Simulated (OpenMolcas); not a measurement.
# Cm⁵⁺ among point charges: CASSCF levels and susceptibility

How does a field of 6 point charges split the states of Cm⁵⁺, and what χT follows?

Program: OpenMolcas 26.06. Level of theory: state-averaged CASSCF, spin-orbit coupling by RASSI with atomic mean-field integrals. These are calculated values, not measurements, unless marked.

## (1) The system

```
Species                           : Cm⁵⁺ (curium, Z = 96, 91 electrons)
Basis                             : ANO-RCC-VTZP [9s8p6d4f2g1h], 120 functions
Scalar Hamiltonian                : DKH2, point nucleus
Inactive shells                   : 1s 2s 2p 3s 3p 3d 4s 4p 4d 4f 5s 5p 5d 6s 6p
Active space                      : 5 electrons in 7 orbitals (5f)
Some configurations of this space : 5f⁵
Orbitals                          : optimised for the highest spin of each parity, averaged over all roots
```

Outer shells as boxes (Hund's rule):

5f5
```
5f [↑ ][↑ ][↑ ][↑ ][↑ ][  ][  ]
```

The ion sits among 6 point charges of -1 e arranged as a trigonal prism (D3h), 3.3 Å from the ion, with a polar angle of 48.6° against the regular 49.1°.

Each step is its own input file, run in one work folder so that later steps find the files of earlier ones. Labels, J, g values, rates, χT and fits are worked out afterwards by a script from the matrices that RASSI stores.

## (2) GATEWAY and SEWARD: basis and integrals

The input, a.inp:

```
&GATEWAY
Coord
1

Cm 0.0 0.0 0.0
Basis=ANO-RCC-VTZP
Group=NoSym
NoMove
AngMom=0.0 0.0 0.0
AMFI
XField
6 Angstrom 0
2.475709 0.000000 2.181940 -1.000000
-1.237855 2.144027 2.181940 -1.000000
-1.237855 -2.144027 2.181940 -1.000000
2.475709 0.000000 -2.181940 -1.000000
-1.237855 2.144027 -2.181940 -1.000000
-1.237855 -2.144027 -2.181940 -1.000000
&SEWARD
```

Command:

```sh
OMP_NUM_THREADS=1 MOLCAS_MEM=2252 MOLCAS_PROJECT=a pymolcas a.inp > a.log
```

Standard output:

```text
Basis set label: CM.ANO-RCC...9S8P6D4F2G1H.

      Electronic valence basis set:
      ------------------
      Associated Effective Charge  96.000000 au
      Associated Actual Charge     96.000000 au
      Nuclear Model: Point charge

      Shell  nPrim  nBasis  Cartesian Spherical Contaminant
         s      26       9        X
         p      23       8        X
         d      17       6                 X
         f      13       4                 X
         g       5       2                 X
         h       3       1                 X
                  Relativistic Douglas-Kroll-Hess integrals:
                    - DKH order of Hamiltonian: 2
                    - DKH order of Properties : 0
                  Atomic mean-field integrals
```

## (3) CASSCF: sextets, 21 roots

The input, a.inp:

```
&RASSCF
FileOrb=start.orb
Symmetry=1
Spin=6
nActEl=5 0 0
Inactive=43
Ras2=7
CIRoot=21 21 1
SDav=21
CIMx=300
Iter=120 100
PrWF=0.3
OrbListing=Nothing
MaxOrb=0
>>> COPY $Project.JobIph JOB001
```

Command:

```sh
OMP_NUM_THREADS=1 MOLCAS_MEM=2252 MOLCAS_PROJECT=a pymolcas a.inp > a.log
```

start.orb holds the contracted functions of the basis, ordered by shell, or the orbitals of the step before.

Standard output (excerpt; [...] marks lines left out):

```text
[...]
      Number of active orbitals                  7
[...]
      Spin quantum number                      2.5
[...]
      Active orbitals                            7
[...]
      Number of CSFs                            21
      Number of root(s) required                21
[...]
      Convergence after  8 iterations
[...]
      Natural orbitals and occupation numbers for root  1
      sym 1:   0.980303   0.634860   0.384837   1.000000   0.384837   0.634860   0.980303
      Natural orbitals and occupation numbers for root  2
      sym 1:   1.000000   0.396616   0.396616   0.978147   0.625238   0.625238   0.978147
      Natural orbitals and occupation numbers for root  3
      sym 1:   1.000000   0.977878   0.625919   0.625919   0.396203   0.396203   0.977878
::    RASSCF root number  1 Total energy: -31191.37414363
::    RASSCF root number  2 Total energy: -31191.37403417
::    RASSCF root number  3 Total energy: -31191.37403416
[...]
::    RASSCF root number 18 Total energy: -31191.34766439
::    RASSCF root number 19 Total energy: -31191.25654299
::    RASSCF root number 20 Total energy: -31191.25654299
::    RASSCF root number 21 Total energy: -31191.25447455
```

## (4) Reference wave functions, quartets, 162 roots

The input, a.inp:

```
&RASSCF
FileOrb=start.orb
Symmetry=1
Spin=4
nActEl=5 0 0
Inactive=43
Ras2=7
CIRoot=162 162 1
SDav=224
CIMx=300
Iter=120 100
PrWF=0.3
OrbListing=Nothing
MaxOrb=0
CIOnly
>>> COPY $Project.JobIph JOB002
```

Standard output (excerpt; [...] marks lines left out):

```text
[...]
      Number of active orbitals                  7
[...]
      Spin quantum number                      1.5
[...]
      Active orbitals                            7
[...]
      Number of CSFs                           224
      Number of root(s) required               162
[...]
      Natural orbitals and occupation numbers for root  1
      sym 1:   0.888066   0.570276   0.667597   0.755221   0.667597   0.570276   0.880966
      Natural orbitals and occupation numbers for root  2
      sym 1:   0.914879   0.595148   0.615787   0.747119   0.636361   0.573445   0.917261
      Natural orbitals and occupation numbers for root  3
      sym 1:   0.921573   0.594200   0.614946   0.747232   0.637373   0.574279   0.910396
::    RASSCF root number  1 Total energy: -31191.28379767
::    RASSCF root number  2 Total energy: -31191.28375030
::    RASSCF root number  3 Total energy: -31191.28375030
[...]
::    RASSCF root number 27 Total energy: -31191.28225819
::    RASSCF root number 28 Total energy: -31191.28225307
::    RASSCF root number 29 Total energy: -31191.28224063
::    RASSCF root number 30 Total energy: -31191.28224063
```

CIOnly: the orbitals of an earlier block are kept, and only the CI is solved.

## (5) Reference wave functions, doublets, 162 roots

The input, a.inp:

```
&RASSCF
FileOrb=start.orb
Symmetry=1
Spin=2
nActEl=5 0 0
Inactive=43
Ras2=7
CIRoot=162 162 1
SDav=490
CIMx=300
Iter=120 100
PrWF=0.3
OrbListing=Nothing
MaxOrb=0
CIOnly
>>> COPY $Project.JobIph JOB003
```

Command:

```sh
OMP_NUM_THREADS=1 MOLCAS_MEM=2252 MOLCAS_PROJECT=a pymolcas a.inp > a.log
```

Standard output (excerpt; [...] marks lines left out):

```text
[...]
      Number of active orbitals                  7
[...]
      Spin quantum number                      0.5
[...]
      Active orbitals                            7
[...]
      Number of CSFs                           490
      Number of root(s) required               162
[...]
      Natural orbitals and occupation numbers for root  1
      sym 1:   0.567932   0.775684   0.605482   1.100590   0.605482   0.567945   0.776886
      Natural orbitals and occupation numbers for root  2
      sym 1:   0.567945   0.775684   0.605482   1.100590   0.605482   0.567932   0.776886
      Natural orbitals and occupation numbers for root  3
      sym 1:   0.701901   0.654266   0.978268   0.318725   0.977950   0.654273   0.714617
::    RASSCF root number  1 Total energy: -31191.23818388
::    RASSCF root number  2 Total energy: -31191.23818388
::    RASSCF root number  3 Total energy: -31191.23800115
[...]
::    RASSCF root number 27 Total energy: -31191.23167017
::    RASSCF root number 28 Total energy: -31191.23167017
::    RASSCF root number 29 Total energy: -31191.23158262
::    RASSCF root number 30 Total energy: -31191.23158262
```

CIOnly: the orbitals of an earlier block are kept, and only the CI is solved.

## (6) RASSI: spin-orbit coupling between the states

The input, a.inp:

```
&RASSI
NrOfJobIphs=3 21 108 40
1 2 3 4 5 6 7 8 9 10 11 12 13 14 15 16 17 18 19 20 21
1 2 3 4 5 6 7 8 9 10 11 12 13 14 15 16 17 18 19 20 21 22 23 24 25 26 27
28 29 30 31 32 33 34 35 36 37 38 39 40 41 42 43 44 45 46 47 48 49 50 51
52 53 54 55 56 57 58 59 60 61 62 63 64 65 66 67 68 69 70 71 72 73 74 75
76 77 78 79 80 81 82 83 84 85 86 87 88 89 90 91 92 93 94 95 96 97 98 99
100 101 102 103 104 105 106 107 108
1 2 3 4 5 6 7 8 9 10 11 12 13 14 15 16 17 18 19 20 21 22 23 24 25 26 27
28 29 30 31 32 33 34 35 36 37 38 39 40
IphNames
JOB001
JOB002
JOB003
EJob
SpinOrbit
DIPRint=1.0
SOCoupling=1000.0
Subsets=2
Property=9
'ANGMOM' 1 'ANGMOM' 2 'ANGMOM' 3 'MLTPL  1' 1 'MLTPL  1' 2 'MLTPL  1' 3
'AMFI' 1 'AMFI' 2 'AMFI' 3
SOProperty=3
'ANGMOM' 1 'ANGMOM' 2 'ANGMOM' 3
```

Command:

```sh
OMP_NUM_THREADS=1 MOLCAS_MEM=2252 MOLCAS_PROJECT=a pymolcas a.inp > a.log
```

Standard output:

```text
SPIN-FREE ENERGIES:
  (Shifted by EMIN (a.u.) =     -31191.3741436329)

 SF State       Relative EMIN(au)   Rel lowest level(eV)    D:o, cm**(-1)      L_eff

     1             0.0000000000        0.0000000000              0.0000         5.0
     2             0.0001094675        0.0029787629             24.0253         5.0
     3             0.0001094683        0.0029787852             24.0255         5.0
     4             0.0004230547        0.0115119040             92.8498         5.0
     5             0.0004230547        0.0115119040             92.8498         5.0
     6             0.0008947843        0.0243483205            196.3824         5.0
     7             0.0009021791        0.0245495426            198.0054         5.0
     8             0.0014661658        0.0398964030            321.7862         5.0
     9             0.0014661658        0.0398964030            321.7862         5.0
    10             0.0019987698        0.0543892981            438.6793         5.0
    11             0.0019987698        0.0543892981            438.6793         5.0
    12             0.0254923723        0.6936827884           5594.9290         3.0
    13             0.0254963642        0.6937914136           5595.8051         3.0
    14             0.0260871533        0.7098676032           5725.4683         3.0
    15             0.0260871533        0.7098676032           5725.4683         3.0
    16             0.0263932870        0.7181979272           5792.6569         3.0
    17             0.0263932876        0.7181979419           5792.6571         3.0
    18             0.0264792453        0.7205369702           5811.5226         3.0
    22             0.0903459640        2.4584389233          19828.6472         6.0
    23             0.0903933294        2.4597277992          19839.0426         6.0
    24             0.0903933294        2.4597277992          19839.0426         6.0
    25             0.0904993330        2.4626123060          19862.3078         9.0
    26             0.0904993330        2.4626123060          19862.3078         9.0
    27             0.0905307232        2.4634664768          19869.1971         6.0
    28             0.0905307232        2.4634664768          19869.1971         6.0
    29             0.0907412500        2.4691952027          19915.4024         6.0
    30             0.0907417662        2.4692092493          19915.5157         6.0
    31             0.0909427384        2.4746779810          19959.6240         9.0
    32             0.0909427384        2.4746779810          19959.6240         9.0
    33             0.0909897401        2.4759569621          19969.9397         6.0
    34             0.0909897401        2.4759569621          19969.9397         6.0
    35             0.0912131197        2.4820354313          20018.9658         6.0
    36             0.0912131197        2.4820354313          20018.9658         6.0
    37             0.0912774277        2.4837853396          20033.0798         9.0
    38             0.0912774277        2.4837853396          20033.0798         9.0
    39             0.0913385789        2.4854493503          20046.5009         6.1
    40             0.0913385860        2.4854495439          20046.5025         6.1
    41             0.0915267190        2.4905689036          20087.7929         9.0
    42             0.0915267551        2.4905698842          20087.8008         9.0
    43             0.0916994655        2.4952695731          20125.7064         9.0
Eigenvalues of complex Hamiltonian:
   -----------------------------------
  (Shifted by EMIN (a.u.) =     -31191.3741436329)

 SO State       Relative EMIN(au)   Rel lowest level(eV)    D:o, cm**(-1)     J-value

     1            -0.0762503766        0.0000000000              0.0000         2.5
     2            -0.0762503766        0.0000000000              0.0000         2.5
     3            -0.0757461412        0.0137209443            110.6669         2.1
     4            -0.0757461412        0.0137209443            110.6669         2.1
     5            -0.0748089931        0.0392220447            316.3471         1.2
     6            -0.0748089931        0.0392220447            316.3471         1.2
     7            -0.0569860807        0.5242081978           4228.0243         3.5
     8            -0.0569860807        0.5242081978           4228.0243         3.5
     9            -0.0568193035        0.5287464359           4264.6276         3.2
    10            -0.0568193035        0.5287464359           4264.6276         3.2
    11            -0.0564631660        0.5384374320           4342.7908         2.6
    12            -0.0564631660        0.5384374320           4342.7908         2.6
    13            -0.0558266556        0.5557577611           4482.4886         1.4
    14            -0.0558266556        0.5557577611           4482.4886         1.4
    15            -0.0358964762        1.0980855711           8856.6574         4.5
    16            -0.0358964762        1.0980855711           8856.6574         4.5
    17            -0.0357967362        1.1007996347           8878.5478         4.3
    18            -0.0357967362        1.1007996347           8878.5478         4.3
    19            -0.0355926505        1.1063530891           8923.3395         3.8
    20            -0.0355926505        1.1063530891           8923.3395         3.8
    21            -0.0352619756        1.1153512108           8995.9142         3.1
    22            -0.0352619756        1.1153512108           8995.9142         3.1
    23            -0.0347523439        1.1292189981           9107.7654         1.7
    24            -0.0347523439        1.1292189981           9107.7654         1.7
    25            -0.0268840404        1.3433264427          10834.6584         1.4
    26            -0.0268840404        1.3433264427          10834.6584         1.4
    27            -0.0265768385        1.3516858335          10902.0815         0.8
    28            -0.0265768385        1.3516858335          10902.0815         0.8
    29            -0.0249191699        1.3967932931          11265.8977         0.4
    30            -0.0249191699        1.3967932931          11265.8977         0.4
    31            -0.0211907692        1.4982482437          12084.1870         2.5
    32            -0.0211907692        1.4982482437          12084.1870         2.5
    33            -0.0211356726        1.4997475001          12096.2794         2.1
    34            -0.0211356726        1.4997475001          12096.2794         2.1
    35            -0.0209951925        1.5035701564          12127.1112         1.2
    36            -0.0209951925        1.5035701564          12127.1112         1.2
    37            -0.0172384652        1.6057959157          12951.6175         5.5
    38            -0.0172384652        1.6057959157          12951.6175         5.5
    39            -0.0171558701        1.6080434429          12969.7450         5.3
    40            -0.0171558701        1.6080434429          12969.7450         5.3
    41            -0.0169933902        1.6124647450          13005.4052         5.0
Weights of the five most important spin-orbit-free states for each spin-orbit state.

 SO State  Total energy (au)           Spin-free states, spin, and weights
 -------------------------------------------------------------------------------------------------------
    1        -0.076250       1 2.5  0.1763    2 2.5  0.1572    3 2.5  0.1572    5 2.5  0.1070    4 2.5  0.1070
    2        -0.076250       1 2.5  0.1763    2 2.5  0.1572    3 2.5  0.1572    5 2.5  0.1070    4 2.5  0.1070
    3        -0.075746       6 2.5  0.1192    7 2.5  0.1191    9 2.5  0.1011    8 2.5  0.1011    4 2.5  0.0934
    4        -0.075746       6 2.5  0.1192    7 2.5  0.1191    9 2.5  0.1011    8 2.5  0.1011    4 2.5  0.0934
    5        -0.074809      10 2.5  0.2080   11 2.5  0.2080    8 2.5  0.1104    9 2.5  0.1104   68 1.5  0.0544
    6        -0.074809      11 2.5  0.2080   10 2.5  0.2080    8 2.5  0.1104    9 2.5  0.1104   68 1.5  0.0544
    7        -0.056986       5 2.5  0.1555    4 2.5  0.1555    6 2.5  0.1254    7 2.5  0.1253    2 2.5  0.1052
    8        -0.056986       5 2.5  0.1555    4 2.5  0.1555    6 2.5  0.1254    7 2.5  0.1253    2 2.5  0.1052
    9        -0.056819       1 2.5  0.1999    9 2.5  0.1530    8 2.5  0.1530    3 2.5  0.1327    2 2.5  0.1327
   10        -0.056819       1 2.5  0.1999    9 2.5  0.1530    8 2.5  0.1530    3 2.5  0.1327    2 2.5  0.1327
   11        -0.056463      11 2.5  0.1312   10 2.5  0.1312    5 2.5  0.1102    4 2.5  0.1102    6 2.5  0.0873
   12        -0.056463      11 2.5  0.1312   10 2.5  0.1312    5 2.5  0.1102    4 2.5  0.1102    6 2.5  0.0873
```

These steps: 1.9 min of run time, 1 thread of Intel Xeon 6975P-C (Granite Rapids), shared host.

Spin-free states, with their symmetry labels:

```csv
state,degeneracy,E (cm-1),free-ion L (%)
6A2,1,0,H (100)
6E,2,24,H (100)
6E,2,93,H (100)
6A2,1,196,H (100)
6A1,1,198,H (100)
6E,2,322,H (100)
6E,2,439,H (100)
6A2,1,5595,F (100)
6A1,1,5596,F (100)
6E,2,5725,F (100)
6E,2,5793,F (100)
6A2,1,5812,F (100)
4A1,1,19829,I (100)
4E,2,19839,I (100)
quartet,2,19862,M (100)
4E,2,19869,I (100)
quartet,2,19915,I (100)
4E,2,19960,M (100)
4E,2,19970,I (100)
4E,2,20019,I (99)
4E,2,20033,M (100)
quartet,2,20047,I (98)
quartet,2,20088,M (98)
4E,2,20126,M (99)
```

With spin-orbit coupling:

```csv
E (cm-1),Degeneracy,Label,2S+1,J,abs mJ (%),g
0.0,2,E1/2,6,2.50,1/2 (100),0.40 1.02 1.02
110.7,2,E3/2,6,2.50,3/2 (100),0.00 0.00 1.16
316.3,2,E1/2,6,2.50,5/2 (100),0.00 0.00 1.84
4228,2,E1/2,6,3.50,1/2 (100),0.85 3.37 3.37
4265,2,E3/2,6,3.50,3/2 (100),0.00 0.00 2.55
4343,2,E1/2,6,3.50,5/2 (100),0.01 0.01 4.30
4482,2,E1/2,6,3.50,7/2 (100),0.01 0.01 6.07
8857,2,E1/2,6,4.50,1/2 (100),1.07 5.33 5.33
8879,2,E3/2,6,4.50,3/2 (100),0.00 0.00 3.23
8923,2,E1/2,6,4.50,5/2 (100),0.03 0.03 5.39
8996,2,E1/2,6,4.50,7/2 (100),0.03 0.03 7.57
9108,2,E3/2,6,4.50,9/2 (100),0.00 0.00 9.75
10835,2,E1/2,6,1.49,1/2 (100),0.10 1.68 1.68
10902,2,E3/2,6,1.50,3/2 (100),0.00 0.00 2.82
11266,2,E1/2,6,0.55,1/2 (100),0.21 0.92 0.92
12084,2,E1/2,6,2.50,1/2 (100),1.31 3.79 3.79
12096,2,E3/2,6,2.50,3/2 (100),0.00 0.00 3.85
12127,2,E1/2,6,2.50,5/2 (100),0.00 0.00 6.19
12952,2,E1/2,6,5.50,1/2 (100),1.19 7.07 7.07
12970,2,E3/2,6,5.50,3/2 (100),0.00 0.00 3.56
13005,2,E1/2,6,5.50,5/2 (100),0.05 0.05 5.94
13059,2,E1/2,6,5.50,7/2 (100),0.05 0.05 8.33
13131,2,E3/2,6,5.50,9/2 (100),0.00 0.00 10.73
13226,2,E1/2,6,5.50,11/2 (100),0.00 0.00 13.12
```

The table of states holds 24 of 98 computed; the rest, higher up, is left out. Labels of spin-orbit levels are those of the rotation subgroup (D3 for D3h). Principal g values are given for doublets only; a zero marks a field direction without first-order Zeeman splitting.

Powder χT (cm³ K/mol): 0.07 at 2 K, 0.07 at 5 K, 0.08 at 10 K, 0.09 at 20 K, 0.11 at 50 K, 0.13 at 100 K, 0.15 at 150 K, 0.16 at 200 K, 0.17 at 250 K, 0.18 at 300 K.

Stevens parameters of the J = 5/2 multiplet, 316 cm⁻¹ wide (cm⁻¹): B20 = 1.751e+01, B40 = -1.864e-02.

## (7) Outcome

| quantity | value |
| --- | --- |
| method | CASSCF |
| spin-free ground state | 6A2, 1-fold in its orbital part |
| first state of the same spin within the active space | 6E at 24 cm⁻¹ |
| lowest level | 2-fold E1/2, g = 0.40, 1.02, 1.02 |
| next level | 110.7 cm⁻¹ |
| χT at 300 K | 0.18 cm³ K/mol |
| effective moment at 300 K | 1.19 μB |

**Reading.** The spin-free ground state (6A2) comes to 100 % from free-ion H terms and keeps the highest spin of the shell. The quartets, doublets rest on orbitals optimised for another spin in at least one step, which raises them against the optimised states. Not all states of the active space went into the spin-orbit step. High states of lower spin are left out of the spin-orbit mixing, so the order of close 5f levels may be wrong. This is an electrostatic model: the charges have no orbitals.
